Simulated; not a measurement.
# LuHf2O2: from a guess to a relaxed structure, part 3 of 4

Aim: relax a trial structure of LuHf2O2 and see where it ends.

DFT PBE, scalar-relativistic, plane waves, PAW. Earlier steps stand in the parts before.

**5. Final relaxation**

The end of the coarse run is made exact in the group found at a tolerance of 0.06 Å and reduced to its primitive cell.

Contents of input.yaml:

```yaml
crystal:
  lattice:
    - [2.7681631187, -5.1686522836, 0.0]
    - [2.7681631187, 5.1686522836, 0.0]
    - [0.0, 0.0, 3.2139493883]
  atoms:
    - { symbol: Lu, position: [0.5, 0.5, 0.0] }
    - { symbol: Hf, position: [0.8389533404, 0.1610466596, 0.5] }
    - { symbol: Hf, position: [0.1610466596, 0.8389533404, 0.5] }
    - { symbol: O, position: [0.774516, 0.774516, 0.5] }
    - { symbol: O, position: [0.225484, 0.225484, 0.5] }
basis:
  ecutwfc: 420
kpoints:
  mp_grid: { grid: [8, 8, 12] }
hamiltonian:
  xc: pbe
scf:
  occupations: { method: gaussian, width: 0.1 }
output:
  forces: true
  stress: true
  eigenvalues: true
  write_density: true
  write_potential: true
  elf: true
  volumetric_format: npy
relax:
  adjacent_minimum: "off"
  f_tol: 0.01
  max_steps: 80
  cell: { stress_tol: 0.05 }
```

The run is started by

```
$ dft run input.yaml --threads 1 --pin off --max-ram 2560MiB --backend cpu --events-out ev --progress --plain --runs-dir out
```

The log of the run:

```text
Warning: RAYON_NUM_THREADS=1 ignored (pool sized by the plan → 1); use --threads N
[... 10 set-up lines as earlier in the session ...]
Crystal: 5 atoms, lattice volume = 91.968 Å³
Basis set: ecut = 420 eV, 1815 PW (Γ), exchange–correlation on 80×80×48 points (8 copies of the dense FFT grid, shifted against one another)
Bands: 54, of which v1, the nominal top of the filled ones, is band 45 counted from 1 (44 counted from 0)
[... 1 set-up line as earlier in the session ...]
Space group: Cmmm (ITA 65), of the structure as read, at distance tolerance 4.5e-5 Å
k-points: 147 of 768
[... 10 set-up lines as earlier in the session ...]
SCF iter   1: F=—  HF=-47314.155740 eV  |F-HF|=—  |Δ(HF+E_count)|=         —  Δρ=6.24e-3  dr2=2.84e-2  ethr=1.77e-3  ⟨swp⟩=5.3  Hψ=32777  notcnv=0
preconditioner: auto → Kerker (q_TF=auto, 2.713 Å⁻¹)  [metal: Δε(μ)=0.008 eV  Ē_g=16.214 eV  σ=0.100 eV  W_gap=0.04  n_scr=32 (ndim 8)  ℏωp=35.3 eV  f_vac=0.000  D(μ)=3.45/eV (n_scr^D=32)]
SCF iter   2: F=—  HF=-47314.151787 eV  |F-HF|=—  |Δ(HF+E_count)|=   3.95e-3  Δρ=3.68e-3  dr2=1.12e-2  ethr=3.19e-5  ⟨swp⟩=2.0  Hψ=16000  notcnv=0  defer=13
SCF iter   3: F=—  HF=-47314.152813 eV  |F-HF|=—  |Δ(HF+E_count)|=   1.03e-3  Δρ=1.50e-3  dr2=2.65e-3  ethr=1.26e-5  ⟨swp⟩=2.0  Hψ=12598  notcnv=0  defer=13
SCF iter   4: F=—  HF=-47314.152205 eV  |F-HF|=—  |Δ(HF+E_count)|=   6.08e-4  Δρ=8.04e-4  dr2=8.64e-4  ethr=2.98e-6  ⟨swp⟩=3.0  Hψ=16242  notcnv=0  defer=13
SCF iter   5: F=—  HF=-47314.151822 eV  |F-HF|=—  |Δ(HF+E_count)|=   3.83e-4  Δρ=4.78e-4  dr2=3.01e-4  ethr=9.70e-7  ⟨swp⟩=3.0  Hψ=17624  notcnv=0  defer=54
SCF iter   6: F=—  HF=-47314.151777 eV  |F-HF|=—  |Δ(HF+E_count)|=   4.44e-5  Δρ=1.86e-4  dr2=3.75e-5  ethr=3.38e-7  ⟨swp⟩=2.0  Hψ=12220  notcnv=0  defer=54
SCF iter   7: F=—  HF=-47314.151760 eV  |F-HF|=—  |Δ(HF+E_count)|=   1.69e-5  Δρ=9.87e-5  dr2=7.03e-6  ethr=4.21e-8  ⟨swp⟩=2.0  Hψ=13518  notcnv=0  defer=54
SCF iter   8: F=—  HF=-47314.151762 eV  |F-HF|=—  |Δ(HF+E_count)|=   1.85e-6  Δρ=3.75e-5  dr2=1.51e-6  ethr=7.90e-9  ⟨swp⟩=2.3  Hψ=14150  notcnv=0  defer=54
SCF iter   9: F=—  HF=-47314.151760 eV  |F-HF|=—  |Δ(HF+E_count)|=   1.93e-6  Δρ=1.66e-5  dr2=2.52e-7  ethr=1.69e-9  ⟨swp⟩=3.0  Hψ=17351  notcnv=0  defer=54
SCF iter  10: F=-47314.151760 eV  HF=-47314.151760 eV  |F-HF|=1.13e-8  |Δ(HF+E_count)|=   2.40e-8  Δρ=6.93e-6  dr2=4.15e-8  ethr=1.12e-10  ⟨swp⟩=17.5  Hψ=83994  notcnv=0
SCF 1 converged in 10 iterations: F = -47314.151760 eV  dr2 = 4.15e-8
  Residual-converged pass: ⟨swp⟩=1.0  Hψ=8528  notcnv=0  max |occ|·‖R‖ = 7.1e-9 eV (tolerance 1.0e-8 eV)  dr2=4.15e-8  dr2_onsite=4.36e-9  max |Δocc| = 5.4e-11
relax step   1: F+E_penalty+E_count = -47314.15176022 eV  Δ(F+E_penalty+E_count) = +0.000e0 eV  max|allowed force component| = 1.600e-1 eV/Å  Δτ_max = 0.0000 Å  P = +0.161 GPa  Ω = 91.968 Å³  (10 SCF iters, dr2 threshold 1.00e-7 eV, accepted)
Crystal: 5 atoms, lattice volume = 89.898 Å³
Basis set: ecut = 420 eV, 1747 PW (Γ), exchange–correlation on 80×80×48 points (8 copies of the dense FFT grid, shifted against one another)
Initial density: handed on by an earlier stage of this run
Initial wavefunctions: those handed on with the density
iter 1 solved again at ethr=1.03e-4 eV; its pass at ethr=3.10e-3 eV (dr2=9.13e-2 eV) is discarded
SCF iter   1: F=—  HF=-47314.150437 eV  |F-HF|=—  |Δ(HF+E_count)|=         —  Δρ=8.86e-3  dr2=9.18e-2  ethr=1.03e-4  ⟨swp⟩=2.1  Hψ=51436  notcnv=0
preconditioner: auto → Kerker (q_TF=auto, 2.724 Å⁻¹)  [metal: Δε(μ)=0.016 eV  Ē_g=16.187 eV  σ=0.100 eV  W_gap=0.09  n_scr=32 (ndim 8)  ℏωp=35.7 eV  f_vac=0.000  D(μ)=2.75/eV (n_scr^D=26)]
SCF iter   2: F=—  HF=-47314.135605 eV  |F-HF|=—  |Δ(HF+E_count)|=   1.48e-2  Δρ=5.14e-3  dr2=4.30e-2  ethr=1.03e-4  ⟨swp⟩=1.2  Hψ=8051  notcnv=0
SCF iter   3: F=—  HF=-47314.127196 eV  |F-HF|=—  |Δ(HF+E_count)|=   8.41e-3  Δρ=1.55e-3  dr2=1.92e-3  ethr=4.83e-5  ⟨swp⟩=2.1  Hψ=15455  notcnv=0
SCF iter   4: F=—  HF=-47314.126888 eV  |F-HF|=—  |Δ(HF+E_count)|=   3.08e-4  Δρ=8.96e-4  dr2=1.50e-3  ethr=2.16e-6  ⟨swp⟩=2.9  Hψ=15761  notcnv=0
SCF iter   5: F=—  HF=-47314.126621 eV  |F-HF|=—  |Δ(HF+E_count)|=   2.68e-4  Δρ=4.34e-4  dr2=2.16e-4  ethr=1.69e-6  ⟨swp⟩=2.9  Hψ=16263  notcnv=0
SCF iter   6: F=—  HF=-47314.126552 eV  |F-HF|=—  |Δ(HF+E_count)|=   6.85e-5  Δρ=2.58e-4  dr2=6.84e-5  ethr=2.43e-7  ⟨swp⟩=3.0  Hψ=18213  notcnv=0
SCF iter   7: F=—  HF=-47314.126507 eV  |F-HF|=—  |Δ(HF+E_count)|=   4.56e-5  Δρ=1.66e-4  dr2=3.91e-5  ethr=7.68e-8  ⟨swp⟩=3.0  Hψ=18940  notcnv=0  defer=1
SCF iter   8: F=—  HF=-47314.126498 eV  |F-HF|=—  |Δ(HF+E_count)|=   8.25e-6  Δρ=7.70e-5  dr2=6.35e-6  ethr=4.40e-8  ⟨swp⟩=2.0  Hψ=13260  notcnv=0  defer=1
SCF iter   9: F=—  HF=-47314.126498 eV  |F-HF|=—  |Δ(HF+E_count)|=   8.47e-7  Δρ=4.02e-5  dr2=1.14e-6  ethr=7.13e-9  ⟨swp⟩=3.0  Hψ=16292  notcnv=0  defer=1
SCF iter  10: F=-47314.126498 eV  HF=-47314.126498 eV  |F-HF|=1.71e-8  |Δ(HF+E_count)|=   4.68e-8  Δρ=1.18e-5  dr2=9.01e-8  ethr=5.62e-10  ⟨swp⟩=17.1  Hψ=101850  notcnv=0
SCF 2 converged in 10 iterations: F = -47314.126498 eV  dr2 = 9.01e-8
  Residual-converged pass: ⟨swp⟩=1.0  Hψ=8562  notcnv=0  max |occ|·‖R‖ = 7.0e-9 eV (tolerance 1.0e-8 eV)  dr2=9.01e-8  dr2_onsite=5.53e-8  max |Δocc| = 3.7e-11
relax step   2: F+E_penalty+E_count = -47314.12649752 eV  Δ(F+E_penalty+E_count) = +2.526e-2 eV  max|allowed force component| = 3.350e-1 eV/Å  Δτ_max = 0.0533 Å  P = +1.275 GPa  Ω = 89.898 Å³  energy of the carried Pulay correction = +4.250e-3 eV  (10 SCF iters, dr2 threshold 5.00e-7 eV, rejected (line search))
Crystal: 5 atoms, lattice volume = 91.668 Å³
Basis set: ecut = 420 eV, 1795 PW (Γ), exchange–correlation on 80×80×48 points (8 copies of the dense FFT grid, shifted against one another)
iter 1 solved again at ethr=8.34e-5 eV; its pass at ethr=3.10e-3 eV (dr2=7.42e-2 eV) is discarded
SCF iter   1: F=—  HF=-47314.172403 eV  |F-HF|=—  |Δ(HF+E_count)|=         —  Δρ=7.38e-3  dr2=7.52e-2  ethr=8.34e-5  ⟨swp⟩=2.0  Hψ=48158  notcnv=0
preconditioner: auto → Kerker (q_TF=auto, 2.715 Å⁻¹)  [metal: Δε(μ)=0.008 eV  Ē_g=16.239 eV  σ=0.100 eV  W_gap=0.05  n_scr=32 (ndim 8)  ℏωp=35.3 eV  f_vac=0.000  D(μ)=3.78/eV (n_scr^D=32)]
SCF iter   2: F=—  HF=-47314.160948 eV  |F-HF|=—  |Δ(HF+E_count)|=   1.15e-2  Δρ=4.19e-3  dr2=3.18e-2  ethr=8.34e-5  ⟨swp⟩=1.0  Hψ=8030  notcnv=0
SCF iter   3: F=—  HF=-47314.155086 eV  |F-HF|=—  |Δ(HF+E_count)|=   5.86e-3  Δρ=1.06e-3  dr2=1.12e-3  ethr=3.57e-5  ⟨swp⟩=2.0  Hψ=15381  notcnv=0
SCF iter   4: F=—  HF=-47314.154887 eV  |F-HF|=—  |Δ(HF+E_count)|=   1.99e-4  Δρ=5.62e-4  dr2=7.11e-4  ethr=1.26e-6  ⟨swp⟩=2.0  Hψ=14199  notcnv=0
SCF iter   5: F=—  HF=-47314.154823 eV  |F-HF|=—  |Δ(HF+E_count)|=   6.36e-5  Δρ=4.09e-4  dr2=1.78e-4  ethr=7.99e-7  ⟨swp⟩=3.0  Hψ=15312  notcnv=0
SCF iter   6: F=—  HF=-47314.154704 eV  |F-HF|=—  |Δ(HF+E_count)|=   1.19e-4  Δρ=2.18e-4  dr2=4.16e-5  ethr=2.00e-7  ⟨swp⟩=3.0  Hψ=19679  notcnv=0
SCF iter   7: F=—  HF=-47314.154674 eV  |F-HF|=—  |Δ(HF+E_count)|=   2.96e-5  Δρ=1.63e-4  dr2=2.79e-5  ethr=4.67e-8  ⟨swp⟩=3.0  Hψ=14903  notcnv=0
SCF iter   8: F=—  HF=-47314.154670 eV  |F-HF|=—  |Δ(HF+E_count)|=   4.39e-6  Δρ=3.71e-5  dr2=1.29e-6  ethr=3.13e-8  ⟨swp⟩=2.0  Hψ=12984  notcnv=0
SCF iter   9: F=—  HF=-47314.154670 eV  |F-HF|=—  |Δ(HF+E_count)|=   7.67e-7  Δρ=2.96e-5  dr2=6.36e-7  ethr=1.45e-9  ⟨swp⟩=3.0  Hψ=18680  notcnv=0
SCF iter  10: F=—  HF=-47314.154670 eV  |F-HF|=—  |Δ(HF+E_count)|=   1.09e-7  Δρ=8.02e-6  dr2=4.10e-8  ethr=7.15e-10  ⟨swp⟩=2.0  Hψ=12975  notcnv=0
SCF iter  11: F=—  HF=-47314.154670 eV  |F-HF|=—  |Δ(HF+E_count)|=   7.69e-9  Δρ=3.06e-6  dr2=7.21e-9  ethr=4.61e-11  ⟨swp⟩=2.1  Hψ=14448  notcnv=0
SCF iter  12: F=—  HF=-47314.154670 eV  |F-HF|=—  |Δ(HF+E_count)|=  8.15e-10  Δρ=7.13e-7  dr2=5.50e-10  ethr=8.11e-12  ⟨swp⟩=2.1  Hψ=13431  notcnv=0
SCF iter  13: F=—  HF=-47314.154670 eV  |F-HF|=—  |Δ(HF+E_count)|=  1.46e-11  Δρ=2.48e-7  dr2=4.68e-11  ethr=1.00e-12  ⟨swp⟩=8.6  Hψ=65346  notcnv=0
SCF iter  14: F=—  HF=-47314.154670 eV  |F-HF|=—  |Δ(HF+E_count)|=  7.28e-12  Δρ=1.80e-7  dr2=2.65e-11  ethr=1.00e-12  ⟨swp⟩=8.1  Hψ=49632  notcnv=0
SCF iter  15: F=-47314.154670 eV  HF=-47314.154670 eV  |F-HF|=0.00e0  |Δ(HF+E_count)|=  7.28e-12  Δρ=5.52e-8  dr2=2.69e-12  ethr=1.00e-12  ⟨swp⟩=7.7  Hψ=47154  notcnv=0
SCF 3 converged in 15 iterations: F = -47314.154670 eV  dr2 = 2.69e-12
relax step   3: F+E_penalty+E_count = -47314.15467023 eV  Δ(F+E_penalty+E_count) = -2.910e-3 eV  max|allowed force component| = 4.937e-2 eV/Å  Δτ_max = 0.0105 Å  P = +0.213 GPa  Ω = 91.668 Å³  energy of the carried Pulay correction = +6.104e-4 eV  (15 SCF iters, accepted)
[... 10 lines left out ...]
relax step   4: F+E_penalty+E_count = -47314.15457937 eV  Δ(F+E_penalty+E_count) = +9.086e-5 eV  max|allowed force component| = 4.097e-3 eV/Å  Δτ_max = 0.0016 Å  P = -0.049 GPa  Ω = 91.814 Å³  energy of the carried Pulay correction = +3.141e-4 eV  (5 SCF iters, dr2 threshold 3.57e-7 eV, accepted)
[... 10 lines left out ...]
relax step   5: F+E_penalty+E_count = -47314.15466117 eV  Δ(F+E_penalty+E_count) = -8.180e-5 eV  max|allowed force component| = 1.003e-3 eV/Å  Δτ_max = 0.0003 Å  P = +0.007 GPa  Ω = 91.777 Å³  energy of the carried Pulay correction = +3.886e-4 eV  (6 SCF iters, dr2 threshold 1.27e-8 eV, accepted)
Initial wavefunctions: pseudopotential atomic-orbital guess (no wavefunctions were taken with the density)
iter 1 solved again at ethr=1.89e-7 eV; its pass at ethr=3.10e-3 eV (dr2=1.68e-4 eV) is discarded
SCF iter   1: F=—  HF=-47314.154267 eV  |F-HF|=—  |Δ(HF+E_count)|=         —  Δρ=3.50e-5  dr2=8.81e-8  ethr=1.89e-7  ⟨swp⟩=4.1  Hψ=62258  notcnv=0
eigensolver tolerance schedule: the retry pair's looser diagonalisation over-reported the residual by 1905.77 of it (diagonalisation noise at 0.13 of the residual, at the tolerance the schedule requests for it); recorded, not acted on — ethr = c·dr2/N_el stays at c = 1.0e-1
preconditioner: auto → Kerker (q_TF=auto, 2.714 Å⁻¹)  [metal: Δε(μ)=0.002 eV  Ē_g=16.215 eV  σ=0.100 eV  W_gap=0.01  n_scr=32 (ndim 8)  ℏωp=35.3 eV  f_vac=0.000  D(μ)=3.48/eV (n_scr^D=32)]
SCF iter   2: F=—  HF=-47314.154249 eV  |F-HF|=—  |Δ(HF+E_count)|=   1.74e-5  Δρ=1.79e-5  dr2=3.00e-8  ethr=9.90e-11  ⟨swp⟩=4.0  Hψ=21789  notcnv=0
SCF iter   3: F=—  HF=-47314.154250 eV  |F-HF|=—  |Δ(HF+E_count)|=   8.72e-7  Δρ=5.71e-6  dr2=5.86e-9  ethr=3.37e-11  ⟨swp⟩=2.0  Hψ=12762  notcnv=0
SCF iter   4: F=—  HF=-47314.154250 eV  |F-HF|=—  |Δ(HF+E_count)|=   7.73e-8  Δρ=9.22e-7  dr2=1.27e-9  ethr=6.58e-12  ⟨swp⟩=2.0  Hψ=14353  notcnv=0
SCF iter   5: F=—  HF=-47314.154250 eV  |F-HF|=—  |Δ(HF+E_count)|=  1.38e-10  Δρ=6.06e-7  dr2=6.40e-10  ethr=1.43e-12  ⟨swp⟩=3.0  Hψ=15160  notcnv=0
SCF iter   6: F=—  HF=-47314.154250 eV  |F-HF|=—  |Δ(HF+E_count)|=  1.60e-10  Δρ=3.65e-7  dr2=1.35e-10  ethr=1.00e-12  ⟨swp⟩=2.9  Hψ=14769  notcnv=0
SCF iter   7: F=-47314.154250 eV  HF=-47314.154250 eV  |F-HF|=1.46e-11  |Δ(HF+E_count)|=  5.82e-11  Δρ=1.76e-7  dr2=4.35e-11  ethr=1.00e-12  ⟨swp⟩=9.2  Hψ=55341  notcnv=0
SCF 6 converged in 7 iterations: F = -47314.154250 eV  dr2 = 4.35e-11
relax step   6: F+E_penalty+E_count = -47314.15425035 eV  Δ(F+E_penalty+E_count) = +4.108e-4 eV  max|allowed force component| = 1.004e-3 eV/Å  Δτ_max = 0.0000 Å  P = -0.000 GPa  Ω = 91.777 Å³  stress off target by 2.74e-2 GPa  SCF on the basis re-selected at this cell (its energy is not comparable with the rows above)  (7 SCF iters)
basis re-selected at this cell: Δ(F+E_penalty+E_count) = +4.108e-4 eV, ΔP = -0.007 GPa vs the last step (what re-selecting the basis moved, of the pressure what is left beyond the Pulay correction that the steps carried, after the strain that the cell walked since its last selection, with what the two solves' SCF thresholds leave and, on support functions, any second-order correction that the steps lacked; it is no measure of the basis error at this ecutwfc). This SCF's stress stands 2.74e-2 GPa from its target on what of the cell is left free (relax.cell.stress_tol is 5.00e-2 GPa) and its largest allowed force component is 1.00e-3 eV/Å (relax.f_tol is 1.00e-2 eV/Å): within both
SCF converged after 7 iterations
Free energy (F): -47314.154250 eV
Harris-Foulkes:  -47314.154250 eV  (|F-HF|=1.46e-11)
Internal energy: -47314.136866 eV  (E = F + TS)
E sigma→0 (E₀):  -47314.145558 eV
Entropy (-TS):   -0.017384 eV (-3.477 meV/atom)
Fermi energy:    15.785157 eV
--- Per-component energies (eV) ---
  E_band       = -100.947574
  E_kinetic    = 1614.301308
  E_local      = -18856.708772  (includes V_loc(G=0)·N_el)
  E_nonlocal   = -1816.661972
  E_hartree    = 8402.500983
  E_xc         = -964.459276
  E_vxc        = -977.155278  (∫ρ·V_xc dr)
  E_paw        = -21544.119962  (= ΣΔE_a)
  E_vpaw       = 3130.270265  (= ΣTr[D̂ρ^β])
  E_aug_tail   = 0.004904  (compensation charges beyond the density's cutoff)
  E_ewald      = -14148.994080
  E_smearing   = -0.017384  (= −TS)
  E_closure    = 0.000000  (closes the sum)
  Σ components = -47314.154250   (vs F -47314.154250, Δ=0.00e0)
--- Forces (eV/Å), atoms counted from 1 ---
  atom   1  Lu     0.00000000     0.00000000     0.00000000
  atom   2  Hf     0.00000000    -0.00012378     0.00000000
  atom   3  Hf     0.00000000     0.00012378     0.00000000
  atom   4  O     -0.00100360     0.00000000     0.00000000
  atom   5  O      0.00100360     0.00000000     0.00000000
  max |Σ_I F_I| component: 0.00e0 eV/Å
--- Stress (GPa, compression-positive) ---
        0.017840       0.000000       0.000000
        0.000000      -0.027404       0.000000
        0.000000       0.000000       0.009240
  P = ⅓ Tr σ = -0.0001 GPa (-0.001 kbar)
--- Band table (eV; the first three rows and the last of 147) ---
  k-point 0: bands = ["-47.0886", "-47.0705", "-40.6757", "-16.0745", "-15.8992", "-15.8069", "-15.7181", "-15.4770", "-15.4412", "-11.7328", "-11.3435", "-11.2590", "-4.9059", "-3.8987", "2.9652", "2.9659", "2.9688", "2.9691", "2.9763", "2.9795", "2.9797", "2.9815", "2.9828", "2.9860", "3.0118", "3.0150", "3.0197", "3.0373", "7.6218", "9.1049", "9.2382", "9.7605", "9.8172", "10.0503", "10.6023", "10.6391", "10.6444", "10.6694", "10.7399", "10.9091", "11.3098", "11.7404", "14.1122", "14.3890", "14.8624", "15.1127", "16.9002", "18.1100", "18.8079", "18.9480", "19.3864", "19.5893", "19.8293", "19.8621"]
  k-point 1: bands = ["-47.0875", "-47.0695", "-40.6737", "-16.0720", "-15.8967", "-15.8041", "-15.7159", "-15.5008", "-15.4641", "-11.7158", "-11.3395", "-11.3207", "-4.8464", "-3.9368", "2.9656", "2.9665", "2.9690", "2.9706", "2.9757", "2.9791", "2.9792", "2.9815", "2.9823", "2.9879", "3.0126", "3.0154", "3.0169", "3.0346", "7.7071", "9.1194", "9.2411", "9.6858", "9.6961", "10.1032", "10.6052", "10.6452", "10.6521", "10.6662", "10.7348", "10.9890", "11.2996", "11.7193", "14.3397", "14.5685", "14.8276", "15.1334", "17.0147", "17.9159", "18.5334", "18.5573", "19.2116", "19.5064", "20.0463", "20.1577"]
  k-point 2: bands = ["-47.0847", "-47.0667", "-40.6684", "-16.0651", "-15.8897", "-15.7966", "-15.7099", "-15.5655", "-15.5261", "-11.6686", "-11.4832", "-11.3283", "-4.6887", "-4.0416", "2.9666", "2.9683", "2.9694", "2.9740", "2.9747", "2.9775", "2.9779", "2.9808", "2.9818", "2.9932", "3.0097", "3.0149", "3.0169", "3.0274", "7.9396", "9.1598", "9.2471", "9.3434", "9.6056", "10.1789", "10.6130", "10.6596", "10.6608", "10.6747", "10.7204", "10.9116", "11.6177", "11.6339", "14.7072", "15.0060", "15.0533", "15.1929", "17.2841", "17.5400", "17.8885", "17.9746", "18.6967", "19.7202", "20.2244", "20.2999"]
  k-point 146: bands = ["-47.0661", "-47.0620", "-40.6465", "-15.9875", "-15.9349", "-15.8051", "-15.7925", "-15.7432", "-15.6891", "-12.0696", "-11.4626", "-11.2816", "-4.4843", "-4.0627", "2.9551", "2.9634", "2.9663", "2.9671", "2.9671", "2.9836", "2.9845", "2.9868", "2.9904", "3.0011", "3.0015", "3.0233", "3.0253", "3.0256", "7.9628", "8.6523", "8.7393", "9.2708", "9.8040", "10.0837", "10.5948", "10.6333", "10.6525", "10.6648", "10.6943", "10.7783", "10.8067", "14.8653", "15.3917", "15.7600", "16.0135", "16.2407", "16.8384", "17.4817", "17.6534", "18.4701", "18.6998", "19.6403", "19.8687", "20.2511"]
--- Relaxed structure (5 steps of the walk, 4 accepted, 1 SCFs on fresh bases) ---
  F+E_penalty+E_count = -47314.15425035 eV   max|allowed force component| = 1.004e-3 eV/Å   (the final SCF, on the basis selected at the relaxed cell)
  cell:  # Å, volume = 91.7771 Å³
    - [2.7617572581400376, -5.157084508979247, 0.0]
    - [2.7617572581400376, 5.157084508979247, 0.0]
    - [0.0, 0.0, 3.221917558309443]
  atoms:
    - { symbol: Lu, position: [0.49999999999999994, 0.49999999999999994, 0.0] }
    - { symbol: Hf, position: [0.8377833627137365, 0.1622166372862634, 0.49999999999999994] }
    - { symbol: Hf, position: [0.1622166372862634, 0.8377833627137365, 0.49999999999999994] }
    - { symbol: O, position: [0.7749125660693046, 0.7749125660693046, 0.49999999999999994] }
    - { symbol: O, position: [0.22508743393069552, 0.22508743393069552, 0.49999999999999994] }
```

It took 6.7 min on 1 thread of Intel Xeon Platinum 8259CL at 2.50GHz (Skylake/Cascade Lake), shared host; peak memory 0.85 GiB.

Step by step:

| step | E - E(step 1) (eV/cell) | largest force component (eV/Å) | pressure (GPa) | volume (Å³) |
| --- | --- | --- | --- | --- |
| 1 | 0.0000 | 0.1600 | 0.16 | 91.97 |
| 2 | 0.0253 | 0.3350 | 1.27 | 89.90 |
| 3 | -0.0029 | 0.0494 | 0.21 | 91.67 |
| 4 | -0.0028 | 0.0041 | -0.05 | 91.81 |
| 5 | -0.0029 | 0.0010 | 0.01 | 91.78 |
| 6 | -0.0025 | 0.0010 | 0.00 | 91.78 |

Step 1 is the start. Step 6 repeats the geometry before it on a plane-wave basis chosen anew for that cell, so its energy need not be comparable with the rows above. Step 2 was tried and not accepted.

Lengths and angles in the start's conventional setting:

|  | before | after | change |
| --- | --- | --- | --- |
| a (Å) | 5.536 | 5.524 | -0.2 % |
| b (Å) | 10.337 | 10.314 | -0.2 % |
| c (Å) | 3.214 | 3.222 | +0.2 % |
| volume (Å³/atom) | 18.39 | 18.36 | -0.2 % |
| shortest distance (Å) | 2.081 | 2.084 | +0.2 % |
| space group (0.01 Å) | Cmmm | Cmmm | same |

Forces and stress were held to the start's 8 operations: a distortion of lower symmetry was not tested.

Axes a, b and c in the maps are those of this run's conventional cell (a, b, c = 5.524, 10.314, 3.222 Å).

Density in a lattice plane of the grid's cell (edges 5.52 and 10.31 Å, at 0.500 of the third edge), which holds Hf and O.

Ten even steps from ' ' (0.08 e/Å³) to '@' (32.63 e/Å³):
```
                        
::                      
@@==                  ==
++::                  ::
                        
          ::++::        
          ==@@==        
            ::          
                        
      ::..      ..::    
                        
            ::          
          ==@@==        
          ::++::        
                        
++::                  ::
@@==                  ==
::                      
                        
    ..::          ::..  
```
Columns run along the first of these edges and rows up along the second, over one cell in 12 and 20 even steps from the bottom left corner. Atoms in the plane (fractional): Hf at (0.00, 0.16), Hf at (0.50, 0.66), Hf at (0.00, 0.84), Hf at (0.50, 0.34), O at (0.27, 0.50), O at (0.77, 0.00), O at (0.23, 0.00), O at (0.73, 0.50).

ELF in the same plane.

Values, 12 rows by 6 columns:
```
0.52 0.41 0.42 0.09 0.42 0.41
0.76 0.38 0.36 0.47 0.36 0.38
0.47 0.17 0.17 0.47 0.17 0.17
0.47 0.36 0.38 0.76 0.38 0.36
0.09 0.42 0.41 0.52 0.41 0.42
0.06 0.83 0.62 0.09 0.62 0.83
0.09 0.42 0.41 0.52 0.41 0.42
0.47 0.36 0.38 0.76 0.38 0.36
0.47 0.17 0.17 0.47 0.17 0.17
0.76 0.38 0.36 0.47 0.36 0.38
0.52 0.41 0.42 0.09 0.42 0.41
0.09 0.62 0.83 0.06 0.83 0.62
```
Columns run along the first of these edges and rows up along the second, over one cell in 6 and 12 even steps from the bottom left corner. Atoms in the plane (fractional): Hf at (0.00, 0.16), Hf at (0.50, 0.66), Hf at (0.00, 0.84), Hf at (0.50, 0.34), O at (0.27, 0.50), O at (0.77, 0.00), O at (0.23, 0.00), O at (0.73, 0.50).

Both are smooth fields of the valence electrons: close to the nuclei they are not physical.

Outside the cores ELF peaks at 0.84 in the shell around O, 0.6 Å from O; 0.63 between the atoms, 2.3 Å from Hf; 0.57 on the Hf–Hf line, 1.6 Å from Hf.

(Part 3 of 4 ends here.)
